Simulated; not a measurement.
# TbBr: a trial structure relaxed

Aim: relax a trial structure of TbBr and see where it ends.

Program: an electronic-structure code. Level of theory: DFT PBE, scalar-relativistic, plane waves, PAW; 4f electrons in the core of a trivalent norm-conserving potential. These are calculated values, not measurements.

## Step 1: Starting point

The structure is tetragonal, space group I4/mmm (No. 139). Conventional cell: a = 4.395 Å, b = 4.395 Å, c = 6.142 Å, α = 90.00°, β = 90.00°, γ = 90.00°. Tb (site symmetry 4/mmm) is surrounded by 6 Br at 3.07 to 3.11 Å. Around Br (site symmetry 4/mmm) lie 6 Tb at 3.07 to 3.11 Å.

Coordinates:

```cif
data_structure
_symmetry_space_group_name_H-M 'P 1'
_symmetry_Int_Tables_number 1
_cell_length_a 4.3690
_cell_length_b 4.3690
_cell_length_c 4.3690
_cell_angle_alpha 119.605
_cell_angle_beta 119.605
_cell_angle_gamma 90.686
_cell_volume 59.32
loop_
_atom_site_label
_atom_site_type_symbol
_atom_site_fract_x
_atom_site_fract_y
_atom_site_fract_z
_atom_site_occupancy
Tb1 Tb 0.00000 0.00000 0.00000 1
Br1 Br 0.50000 0.50000 0.00000 1
```

The cell is invented: species swapped into a database cell of CoO (I4/mmm, No. 139), with Tb on the Co sites and Br on the O sites. Lengths come from tabulated atomic sizes and are only a guess.

## Step 2: Probe: one point on a coarse mesh

input.yaml reads:

```yaml
crystal:
  lattice:
    - [-2.19751599, 2.19751599, 3.07076598]
    - [2.19751599, -2.19751599, 3.07076598]
    - [2.19751599, 2.19751599, -3.07076598]
  atoms:
    - { symbol: Tb, position: [0.0, 0.0, 0.0] }
    - { symbol: Br, position: [0.5, 0.5, 0.0] }
basis:
  ecutwfc: 690
kpoints:
  mp_grid: { grid: [6, 6, 6] }
hamiltonian:
  xc: pbe
  pseudopotentials:
    kind: paw
    paw: { Tb: "pseudopotentials/pbe/nc/lanthanide_3plus/Tb.nc.paw" }
scf:
  occupations: { method: gaussian, width: 0.1 }
  lower_state_search: "off"
output:
  forces: true
  stress: true
  eigenvalues: true
```

Started as:

```sh
$ dft run input.yaml --threads 1 --pin off --max-ram 2560MiB --backend cpu --events-out ev --progress --plain --runs-dir out
```

Standard output, cut to the lines that bear on the results:

```text
Warning: RAYON_NUM_THREADS=1 ignored (pool sized by the plan → 1); use --threads N
Tb: read from a norm-conserving record beside PAW files; such a site has no one-centre terms, and under a hybrid no exact exchange with its core (scaled_semilocal), whatever hamiltonian.pseudopotentials.frozen_core_exchange says
[...]
Pseudopotentials: kind: paw
Pseudopotential: Tb, nc, valence charge 11, recommended cutoff 680.284656 eV (normal), <dir>
Pseudopotential: Br, paw, valence charge 7, recommended cutoff 420 eV (normal), Br.paw
Functional definition: PBE
[...]
Crystal: 2 atoms, lattice volume = 59.316 Å³
Basis set: ecut = 690 eV, 2437 PW (Γ), exchange–correlation on 80×80×80 points (8 copies of the dense FFT grid, shifted against one another)
Bands: 13, of which v1, the nominal top of the filled ones, is band 9 counted from 1 (8 counted from 0)
Symmetry: 16 space group operations
Space group: I4/mmm (ITA 139), of the structure as read, at distance tolerance 3.9e-5 Å
k-points: 30 of 216
[...]
SCF iter   1: F=—  HF=-3944.889627 eV  |F-HF|=—  |Δ(HF+E_count)|=         —  Δρ=1.02e-2  dr2=3.52e-2  ethr=3.10e-3  ⟨swp⟩=7.4  Hψ=5446  notcnv=0
[...]
SCF iter   7: F=-3944.896350 eV  HF=-3944.896350 eV  |F-HF|=2.06e-8  |Δ(HF+E_count)|=   1.96e-7  Δρ=5.35e-6  dr2=3.46e-8  ethr=5.56e-10  ⟨swp⟩=10.0  Hψ=2813  notcnv=0
[...]
SCF converged after 7 iterations
Free energy (F): -3944.896350 eV
[...]
E sigma→0 (E₀):  -3944.889242 eV
Entropy (-TS):   -0.014216 eV (-7.108 meV/atom)
Fermi energy:    9.909129 eV
[...]
--- Forces (eV/Å), atoms counted from 1 ---
  atom   1  Tb    -0.00000000     0.00000000    -0.00000000
  atom   2  Br     0.00000000     0.00000000     0.00000000
[...]
--- Stress (GPa, compression-positive) ---
       -4.612512       0.000000      -0.000000
        0.000000      -4.612512       0.000000
        0.000000       0.000000      -4.588867
  P = ⅓ Tr σ = -4.6046 GPa (-46.046 kbar)
--- Band table (eV; the first three rows and the last of 30) ---
  k-point 0: bands = ["-37.7523", "-14.3925", "-14.3925", "-14.3911", "-8.2466", "4.3738", "4.3809", "4.3809", "7.8959", "9.4949", "9.4949", "9.5866", "10.1085", "10.1504", "15.5329", "19.8894", "20.0233"]
[...]
```

Run time: 6.8 s. Hardware: 1 thread of AMD EPYC (Zen 3), shared host; peak memory 0.37 GiB.

The probe gives pressure -4.6 GPa, largest force 0.00 eV/Å, gap on this mesh none (metal). A cheap, loose relaxation comes first.

## Step 3: Coarse relaxation

input.yaml, as its differences from that of step 2:

```diff
@@ -24 +24,6 @@
   eigenvalues: true
+relax:
+  adjacent_minimum: "off"
+  f_tol: 0.04
+  max_steps: 70
+  cell: { stress_tol: 0.4 }
```

Started as:

```sh
$ dft run input.yaml --threads 1 --pin off --max-ram 2560MiB --backend cpu --events-out ev --progress --plain --runs-dir out
```

Standard output:

```text
Warning: RAYON_NUM_THREADS=1 ignored (pool sized by the plan → 1); use --threads N
Tb: read from a norm-conserving record beside PAW files; such a site has no one-centre terms, and under a hybrid no exact exchange with its core (scaled_semilocal), whatever hamiltonian.pseudopotentials.frozen_core_exchange says
Engine: dft, x86_64-unknown-linux-gnu
[... 4 set-up lines as earlier in the session ...]
  parameter kappa = 0.804
  parameter beta = 0.06672455060314922
  exchange = pbe_x(kappa = kappa, mu = beta*pi^2/3)
  correlation = pbe_c(beta = beta)
Crystal: 2 atoms, lattice volume = 59.316 Å³
Basis set: ecut = 690 eV, 2437 PW (Γ), exchange–correlation on 80×80×80 points (8 copies of the dense FFT grid, shifted against one another)
Bands: 13, of which v1, the nominal top of the filled ones, is band 9 counted from 1 (8 counted from 0)
[... 2 set-up lines as earlier in the session ...]
k-points: 30 of 216
Non-local potential: Tb, projectors of the file, l = 0: 2, l = 1: 2, l = 2: 2, l = 3: 1
Non-local potential: Br, projectors of the file, l = 0: 2, l = 1: 2, l = 2: 2
PAW form: soft (Blöchl's): semilocal exchange-correlation on the pseudo side does not see the compensation charge
PAW one-centre angular grid: Br, 110 points (default); XC on 64 Gauss nodes
Initial density: superposition of atomic densities (chi_scale 0.1, normalization cell)
Initial wavefunctions: pseudopotential atomic-orbital guess
Functional: x = pbe(κ = 0.804, μ = 0.2195149727645171), c = pbe(β = 0.06672455060314922)
SCF iter   1: F=—  HF=-3944.889627 eV  |F-HF|=—  |Δ(HF+E_count)|=         —  Δρ=1.02e-2  dr2=3.52e-2  ethr=3.10e-3  ⟨swp⟩=7.4  Hψ=5446  notcnv=0
automatic band count: the SCF goes on with 17 bands, as 13 were too few: the levels above may hold too much charge
preconditioner: auto → Kerker (q_TF=auto, 2.237 Å⁻¹)  [metal: Δε(μ)=0.029 eV  Ē_g=8.251 eV  σ=0.100 eV  W_gap=0.16  n_scr=14 (ndim 8)  ℏωp=13.6 eV  f_vac=0.000  D(μ)=2.84/eV (n_scr^D=26)]
SCF iter   2: F=—  HF=-3944.892674 eV  |F-HF|=—  |Δ(HF+E_count)|=   3.05e-3  Δρ=6.17e-3  dr2=1.50e-2  ethr=1.95e-4  ⟨swp⟩=2.1  Hψ=836  notcnv=0  defer=8
SCF iter   3: F=—  HF=-3944.896469 eV  |F-HF|=—  |Δ(HF+E_count)|=   3.79e-3  Δρ=9.93e-4  dr2=8.34e-4  ethr=8.34e-5  ⟨swp⟩=3.0  Hψ=840  notcnv=0  defer=8
SCF iter   4: F=—  HF=-3944.896353 eV  |F-HF|=—  |Δ(HF+E_count)|=   1.16e-4  Δρ=3.86e-4  dr2=1.24e-4  ethr=4.64e-6  ⟨swp⟩=2.7  Hψ=563  notcnv=0  defer=8
SCF iter   5: F=—  HF=-3944.896351 eV  |F-HF|=—  |Δ(HF+E_count)|=   1.49e-6  Δρ=7.52e-5  dr2=4.86e-6  ethr=6.90e-7  ⟨swp⟩=2.6  Hψ=595  notcnv=0  defer=8
SCF iter   6: F=—  HF=-3944.896350 eV  |F-HF|=—  |Δ(HF+E_count)|=   1.01e-6  Δρ=2.66e-5  dr2=8.51e-7  ethr=2.70e-8  ⟨swp⟩=2.7  Hψ=634  notcnv=0  defer=8
SCF iter   7: F=-3944.896350 eV  HF=-3944.896350 eV  |F-HF|=2.06e-8  |Δ(HF+E_count)|=   1.96e-7  Δρ=5.35e-6  dr2=3.46e-8  ethr=5.56e-10  ⟨swp⟩=10.0  Hψ=2813  notcnv=0
SCF 1 converged in 7 iterations: F = -3944.896350 eV  dr2 = 3.46e-8
relax step   1: F+E_penalty+E_count = -3944.89635017 eV  Δ(F+E_penalty+E_count) = +0.000e0 eV  max|allowed force component| = 8.875e-31 eV/Å  Δτ_max = 0.0000 Å  P = -4.605 GPa  Ω = 59.316 Å³  (7 SCF iters, dr2 threshold 1.00e-7 eV, accepted)
Crystal: 2 atoms, lattice volume = 51.829 Å³
Basis set: ecut = 690 eV, 2101 PW (Γ), exchange–correlation on 80×80×80 points (8 copies of the dense FFT grid, shifted against one another)
Bands: 17, of which v1, the nominal top of the filled ones, is band 9 counted from 1 (8 counted from 0)
Initial density: handed on by an earlier stage of this run
Initial wavefunctions: those handed on with the density
iter 1 solved again at ethr=1.47e-4 eV; its pass at ethr=3.10e-3 eV (dr2=2.64e-2 eV) is discarded
SCF iter   1: F=—  HF=-3945.049814 eV  |F-HF|=—  |Δ(HF+E_count)|=         —  Δρ=5.04e-3  dr2=2.62e-2  ethr=1.47e-4  ⟨swp⟩=1.8  Hψ=4086  notcnv=0
preconditioner: auto → Kerker (q_TF=auto, 2.287 Å⁻¹)  [metal: Δε(μ)=0.104 eV  Ē_g=9.052 eV  σ=0.100 eV  W_gap=0.50  n_scr=14 (ndim 8)  ℏωp=14.6 eV  f_vac=0.000  D(μ)=2.20/eV (n_scr^D=14)]
SCF iter   2: F=—  HF=-3945.043367 eV  |F-HF|=—  |Δ(HF+E_count)|=   6.45e-3  Δρ=2.68e-3  dr2=7.52e-3  ethr=1.46e-4  ⟨swp⟩=1.0  Hψ=510  notcnv=0
SCF iter   3: F=—  HF=-3945.040885 eV  |F-HF|=—  |Δ(HF+E_count)|=   2.48e-3  Δρ=5.52e-4  dr2=1.51e-4  ethr=4.18e-5  ⟨swp⟩=2.0  Hψ=634  notcnv=0
SCF iter   4: F=—  HF=-3945.040886 eV  |F-HF|=—  |Δ(HF+E_count)|=   1.16e-6  Δρ=1.00e-4  dr2=3.76e-6  ethr=8.41e-7  ⟨swp⟩=2.3  Hψ=777  notcnv=0
SCF iter   5: F=—  HF=-3945.040886 eV  |F-HF|=—  |Δ(HF+E_count)|=   2.63e-7  Δρ=1.89e-5  dr2=2.43e-7  ethr=1.11e-9  ⟨swp⟩=9.9  Hψ=3170  notcnv=0
SCF iter   6: F=-3945.040886 eV  HF=-3945.040886 eV  |F-HF|=3.04e-9  |Δ(HF+E_count)|=   2.03e-8  Δρ=5.12e-6  dr2=1.50e-8  ethr=1.11e-9  ⟨swp⟩=5.3  Hψ=1428  notcnv=0
SCF 2 converged in 6 iterations: F = -3945.040886 eV  dr2 = 1.50e-8
relax step   2: F+E_penalty+E_count = -3945.04088604 eV  Δ(F+E_penalty+E_count) = -1.445e-1 eV  max|allowed force component| = 6.311e-30 eV/Å  Δτ_max = 0.0000 Å  P = -0.509 GPa  Ω = 51.829 Å³  energy of the carried Pulay correction = +1.985e-4 eV  (6 SCF iters, dr2 threshold 2.00e-7 eV, accepted)
Crystal: 2 atoms, lattice volume = 51.025 Å³
Basis set: ecut = 690 eV, 2085 PW (Γ), exchange–correlation on 80×80×80 points (8 copies of the dense FFT grid, shifted against one another)
iter 1 solved again at ethr=1.47e-6 eV; its pass at ethr=3.10e-3 eV (dr2=2.65e-4 eV) is discarded
SCF iter   1: F=—  HF=-3945.041732 eV  |F-HF|=—  |Δ(HF+E_count)|=         —  Δρ=5.52e-4  dr2=2.92e-4  ethr=1.47e-6  ⟨swp⟩=3.3  Hψ=3775  notcnv=0
preconditioner: auto → Kerker (q_TF=auto, 2.293 Å⁻¹)  [metal: Δε(μ)=0.068 eV  Ē_g=9.237 eV  σ=0.100 eV  W_gap=0.36  n_scr=14 (ndim 8)  ℏωp=14.7 eV  f_vac=0.000  D(μ)=2.39/eV (n_scr^D=14)]
SCF iter   2: F=—  HF=-3945.041661 eV  |F-HF|=—  |Δ(HF+E_count)|=   7.08e-5  Δρ=2.97e-4  dr2=8.42e-5  ethr=1.47e-6  ⟨swp⟩=1.0  Hψ=510  notcnv=0
SCF iter   3: F=—  HF=-3945.041635 eV  |F-HF|=—  |Δ(HF+E_count)|=   2.62e-5  Δρ=5.63e-5  dr2=1.84e-6  ethr=4.68e-7  ⟨swp⟩=2.2  Hψ=641  notcnv=0
SCF iter   4: F=-3945.041635 eV  HF=-3945.041635 eV  |F-HF|=4.14e-9  |Δ(HF+E_count)|=   1.45e-7  Δρ=8.92e-6  dr2=4.00e-8  ethr=1.11e-9  ⟨swp⟩=9.0  Hψ=2877  notcnv=0
SCF 3 converged in 4 iterations: F = -3945.041635 eV  dr2 = 4.00e-8
relax step   3: F+E_penalty+E_count = -3945.04163452 eV  Δ(F+E_penalty+E_count) = -7.485e-4 eV  max|allowed force component| = 9.861e-31 eV/Å  Δτ_max = 0.0000 Å  P = +0.235 GPa  Ω = 51.025 Å³  energy of the carried Pulay correction = +2.214e-4 eV  (4 SCF iters, dr2 threshold 2.00e-7 eV, accepted)
Basis set: ecut = 690 eV, 2085 PW (Γ), exchange–correlation on 72×72×72 points (8 copies of the dense FFT grid, shifted against one another)
Initial wavefunctions: pseudopotential atomic-orbital guess (no wavefunctions were taken with the density)
iter 1 solved again at ethr=1.79e-6 eV; its pass at ethr=3.10e-3 eV (dr2=3.23e-4 eV) is discarded
SCF iter   1: F=—  HF=-3945.041539 eV  |F-HF|=—  |Δ(HF+E_count)|=         —  Δρ=1.49e-5  dr2=4.32e-8  ethr=1.79e-6  ⟨swp⟩=3.9  Hψ=4739  notcnv=0
eigensolver tolerance schedule: the retry pair's looser diagonalisation over-reported the residual by 7464.95 of it (diagonalisation noise at an unbounded share of the residual, at the tolerance the schedule requests for it); recorded, not acted on — ethr = c·dr2/N_el stays at c = 1.0e-1
preconditioner: auto → Kerker (q_TF=auto, 2.293 Å⁻¹)  [metal: Δε(μ)=0.069 eV  Ē_g=9.247 eV  σ=0.100 eV  W_gap=0.36  n_scr=14 (ndim 8)  ℏωp=14.7 eV  f_vac=0.000  D(μ)=2.38/eV (n_scr^D=14)]
SCF iter   2: F=—  HF=-3945.041540 eV  |F-HF|=—  |Δ(HF+E_count)|=   9.13e-7  Δρ=8.79e-6  dr2=2.05e-8  ethr=2.40e-10  ⟨swp⟩=3.7  Hψ=1009  notcnv=0
SCF iter   3: F=—  HF=-3945.041540 eV  |F-HF|=—  |Δ(HF+E_count)|=   4.79e-8  Δρ=2.33e-6  dr2=2.44e-9  ethr=1.14e-10  ⟨swp⟩=3.0  Hψ=836  notcnv=0
SCF iter   4: F=-3945.041540 eV  HF=-3945.041540 eV  |F-HF|=1.66e-10  |Δ(HF+E_count)|=  2.48e-10  Δρ=1.33e-6  dr2=7.36e-10  ethr=7.11e-12  ⟨swp⟩=7.1  Hψ=2249  notcnv=0
SCF 4 converged in 4 iterations: F = -3945.041540 eV  dr2 = 7.36e-10
relax step   4: F+E_penalty+E_count = -3945.04154003 eV  Δ(F+E_penalty+E_count) = +9.449e-5 eV  max|allowed force component| = 7.889e-31 eV/Å  Δτ_max = 0.0000 Å  P = +0.233 GPa  Ω = 51.025 Å³  stress off target by 2.40e-1 GPa  SCF on the basis re-selected at this cell (its energy is not comparable with the rows above)  (4 SCF iters)
basis re-selected at this cell: Δ(F+E_penalty+E_count) = +9.449e-5 eV, ΔP = -0.002 GPa vs the last step (what re-selecting the basis moved, of the pressure what is left beyond the Pulay correction that the steps carried, after the strain that the cell walked since its last selection, with what the two solves' SCF thresholds leave and, on support functions, any second-order correction that the steps lacked; it is no measure of the basis error at this ecutwfc). The dense FFT grid was sized anew with the basis: this SCF ran on 36×36×36 points, the steps before it on 40×40×40, so part of this shift can come from that change (see relax.cell in the input reference). This SCF's stress stands 2.40e-1 GPa from its target on what of the cell is left free (relax.cell.stress_tol is 4.00e-1 GPa) and its largest allowed force component is 7.89e-31 eV/Å (relax.f_tol is 4.00e-2 eV/Å): within both
SCF converged after 4 iterations
Free energy (F): -3945.041540 eV
Harris-Foulkes:  -3945.041540 eV  (|F-HF|=1.66e-10)
Internal energy: -3945.029634 eV  (E = F + TS)
E sigma→0 (E₀):  -3945.035587 eV
Entropy (-TS):   -0.011906 eV (-5.953 meV/atom)
Fermi energy:    11.880274 eV
--- Per-component energies (eV) ---
  E_band       = -105.812621
  E_kinetic    = 417.079031
  E_local      = -689.298767  (includes V_loc(G=0)·N_el)
  E_nonlocal   = 101.732887
  E_hartree    = 189.534044
  E_xc         = -558.822910
  E_vxc        = -302.553813  (∫ρ·V_xc dr)
  E_paw        = -2246.938054  (= ΣΔE_a)
  E_vpaw       = -11.839574  (= ΣTr[D̂ρ^β])
  E_aug_tail   = -0.000000  (compensation charges beyond the density's cutoff)
  E_ewald      = -1158.315865
  E_smearing   = -0.011906  (= −TS)
  E_closure    = -0.000000  (closes the sum)
  Σ components = -3945.041540   (vs F -3945.041540, Δ=0.00e0)
--- Forces (eV/Å), atoms counted from 1 ---
  atom   1  Tb     0.00000000     0.00000000    -0.00000000
  atom   2  Br     0.00000000     0.00000000    -0.00000000
  max |Σ_I F_I| component: 4.73e-30 eV/Å
--- Stress (GPa, compression-positive) ---
        0.239959       0.000000       0.000000
        0.000000       0.239959       0.000000
       -0.000000       0.000000       0.217730
  P = ⅓ Tr σ = 0.2325 GPa (2.325 kbar)
--- Band table (eV; the first three rows and the last of 30) ---
  k-point 0: bands = ["-35.4530", "-12.1470", "-12.1363", "-12.1363", "-6.8979", "6.0571", "6.0571", "6.0602", "10.2646", "11.1935", "11.1935", "11.2730", "11.9360", "11.9672", "17.5413", "23.0596", "23.1729"]
  k-point 1: bands = ["-35.4501", "-12.2107", "-12.1657", "-12.1539", "-6.7186", "4.8634", "5.8569", "5.8577", "10.5751", "11.1539", "12.1925", "12.1972", "12.2628", "13.9864", "18.8966", "20.6565", "20.7190"]
  k-point 2: bands = ["-35.4444", "-12.3007", "-12.2033", "-12.1893", "-6.5826", "4.3257", "5.6327", "5.6379", "9.6902", "12.2494", "12.7396", "14.1172", "14.1389", "16.1545", "16.9552", "19.3079", "19.4218"]
  k-point 29: bands = ["-35.4411", "-12.3319", "-12.2124", "-12.2124", "-6.6242", "4.6659", "5.5669", "5.5669", "9.3486", "12.8599", "13.0887", "14.3124", "14.7442", "14.7442", "17.0005", "21.0474", "21.0474"]
--- Relaxed structure (3 steps of the walk, 3 accepted, 1 SCFs on fresh bases) ---
  F+E_penalty+E_count = -3945.04154003 eV   max|allowed force component| = 7.889e-31 eV/Å   (the final SCF, on the basis selected at the relaxed cell)
  cell:  # Å, volume = 51.0251 Å³
    - [-2.0873745302249165, 2.0873745302249165, 2.927677793221124]
    - [2.0873745302249165, -2.0873745302249165, 2.927677793221124]
    - [2.0873745302249165, 2.0873745302249165, -2.927677793221124]
  atoms:
    - { symbol: Tb, position: [1.1759667357413108e-35, -9.808290482636394e-36, -2.15679578400495e-35] }
    - { symbol: Br, position: [0.5, 0.5, 2.100038719779751e-35] }
```

Wall time 24 s (1 thread of AMD EPYC (Zen 3), shared host); peak memory 0.4 GiB.

Relaxation path:

```
step  energy from step 1 (eV/cell)  largest force component (eV/Å)  pressure (GPa)  volume (Å³)
   1                        0.0000                          0.0000           -4.60        59.32
   2                       -0.1445                          0.0000           -0.51        51.83
   3                       -0.1453                          0.0000            0.23        51.03
   4                       -0.1452                          0.0000            0.23        51.03
```

Step 1 is the start. Step 4 repeats the geometry before it on a plane-wave basis chosen anew for that cell, so its energy need not be comparable with the rows above.

Lengths and angles in the start's conventional setting:

|  | before | after | change |
| --- | --- | --- | --- |
| a (Å) | 4.395 | 4.175 | -5.0 % |
| b (Å) | 4.395 | 4.175 | -5.0 % |
| c (Å) | 6.142 | 5.855 | -4.7 % |
| volume (Å³/atom) | 29.66 | 25.51 | -14.0 % |
| shortest distance (Å) | 3.071 | 2.928 | -4.7 % |
| space group (0.01 Å) | I4/mmm | I4/mmm | same |

Forces and stress were held to the start's 16 operations: a distortion of lower symmetry was not tested.

(Part 1 of 2 ends here.)
